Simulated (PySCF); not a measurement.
**SnH2 (SMILES [H][Sn][H]): CCSDT/STO-3G**

What is the vertical singlet–triplet gap of SnH2 at CCSDT/STO-3G? Input form: a Python script.

The results are computed with PySCF 2.14.0.

10 further runs of the same task are left out: 1 that didn't finish, 9 set aside as unsound or not needed.

## Step 1: The structure to begin with

The species is SnH2 (3 atoms), meant as a singlet with charge 0. As SMILES, `[H][Sn][H]`. The shape comes from GFN2-xTB, which is rough for such elements, and wasn't checked as a minimum.

Bond lengths: Sn1–H2 1.800 Å, Sn1–H3 1.800 Å. Angles: H2–Sn1–H3 87.0°.

## Step 2: The energy at CCSDT/STO-3G

run.py reads:

```python
from pyscf import gto, scf, cc

system = gto.Mole()
system.atom = '''
Sn     0.009751    -0.016743    -1.644194
H      2.336609    -0.033580     0.836790
H     -2.346360     0.050323     0.807404
'''
system.verbose = 3
system.unit = 'bohr'
system.charge = 0
system.basis = 'sto-3g'
system.spin = 0
system.max_memory = 1860
system.build()

mf = scf.RHF(system)
mf.conv_tol = 1e-10
mf.kernel()
if not mf.converged:
    mf = mf.newton().run(mf.mo_coeff, mf.mo_occ)

mycc = cc.CCSDT(mf, frozen=18)
mycc.kernel()
energy = mycc.e_tot
print(f'total energy: {energy:.8f} hartree')
```

Started as:

```bash
$ OMP_NUM_THREADS=1 python run.py
```

The program printed:

```text
converged SCF energy = -5964.3726570853
_make_eris_incore_RCCSDT

WARN: A large `blksize` is being used, which may cause large memory consumption
      for storing contraction intermediates. If memory is sufficient, consider using
      `pyscf.cc.rccsdt_highm.RCCSDT` instead.

RCCSDT converged
E(RCCSDT) = -5964.426186121907   E_corr = -0.05352903660287892
E_corr(same-spin) = -9.22701851009998e-05
E_corr(oppo-spin) = -0.0534367664177779
total energy: -5964.42618612 hartree
```

Run time: 0.5 s. Hardware: 1 thread of AMD EPYC 9R45 (Zen 5), shared host; peak memory 0.1 GiB.

## Step 3: The triplet at the same level

input.py reads:

```python
from pyscf import gto, cc

system = gto.M(
    atom='''
Sn     0.009751    -0.016743    -1.644194
H      2.336609    -0.033580     0.836790
H     -2.346360     0.050323     0.807404
''',
    max_memory=1860,
    charge=0,
    spin=2,
    basis='sto-3g',
    unit='bohr',
    verbose=3,
)

mf = system.UHF()
mf.conv_tol = 1e-10
mf.kernel()
if not mf.converged:
    mf = mf.newton().run(mf.mo_coeff, mf.mo_occ)

mycc = cc.CCSDT(mf, frozen=18)
mycc.kernel()
energy = mycc.e_tot
print(f'total energy: {energy:.8f} hartree')
```

Started as:

```bash
$ OMP_NUM_THREADS=1 python input.py
```

The program printed:

```text
WARN: HOMO -0.319400872266677 >= LUMO -0.472228697272785

converged SCF energy = -5964.34723997968  <S^2> = 2.0148083  2S+1 = 3.009856
_make_eris_incore_UCCSDT

WARN: A large `blksize_v_aaa` is being used, which may cause large memory consumption
      for storing contraction intermediates. If memory is sufficient, consider using
      `pyscf.cc.uccsdt_highm.UCCSDT` instead.

WARN: A large `blksize_v_aab` is being used, which may cause large memory consumption
      for storing contraction intermediates. If memory is sufficient, consider using
      `pyscf.cc.uccsdt_highm.UCCSDT` instead.

UCCSDT converged
E(UCCSDT) = -5964.390569991355   E_corr = -0.04333001167378445
E_corr(same-spin) = -0.000183835236992492
E_corr(oppo-spin) = -0.043146176436792
total energy: -5964.39056999 hartree
```

It took 0.68 s on 1 thread of AMD EPYC 9R45 (Zen 5), shared host; peak memory 0.12 GiB.

## Step 4: Results

Level: CCSDT/STO-3G, 18 core orbitals frozen.

| quantity | value |
| --- | --- |
| singlet: total energy | -5964.42619 Eh |
| singlet: dipole moment (Hartree–Fock density) | 0.08 D |
| singlet: HOMO energy (Hartree–Fock orbitals) | -5.11 eV |
| singlet: LUMO energy (Hartree–Fock orbitals) | 4.51 eV |
| singlet: HOMO–LUMO gap (Hartree–Fock orbitals) | 9.62 eV |
| singlet: correlation energy (18 core orbitals frozen) | -53.5 mEh |
| singlet: T1 diagnostic | 0.007 |
| triplet: total energy | -5964.39057 Eh |
| triplet: dipole moment (Hartree–Fock density) | 2.44 D |
| triplet: HOMO energy (Hartree–Fock orbitals) (highest over α and β) | -4.45 eV |
| triplet: LUMO energy (Hartree–Fock orbitals) (lowest over α and β) | 3.87 eV |
| triplet: correlation energy (18 core orbitals frozen) | -43.3 mEh |
| triplet: ⟨S²⟩ of the reference determinant | 2.015 |
| triplet: T1 diagnostic | 0.007 |
| vertical energy of the triplet above the singlet | 0.969 eV |

What this shows: At this shape the triplet lies 0.97 eV (22.3 kcal/mol) above the singlet. In a minimal basis such a difference can be off by several eV, whatever the method. Mulliken charges (singlet) of the mean-field density run from -0.23 on H2 to +0.47 on Sn1; they depend strongly on the basis. Relativity is left out (singlet) although the molecule holds a heavy atom. Relativity is left out (triplet) although the molecule holds a heavy atom.
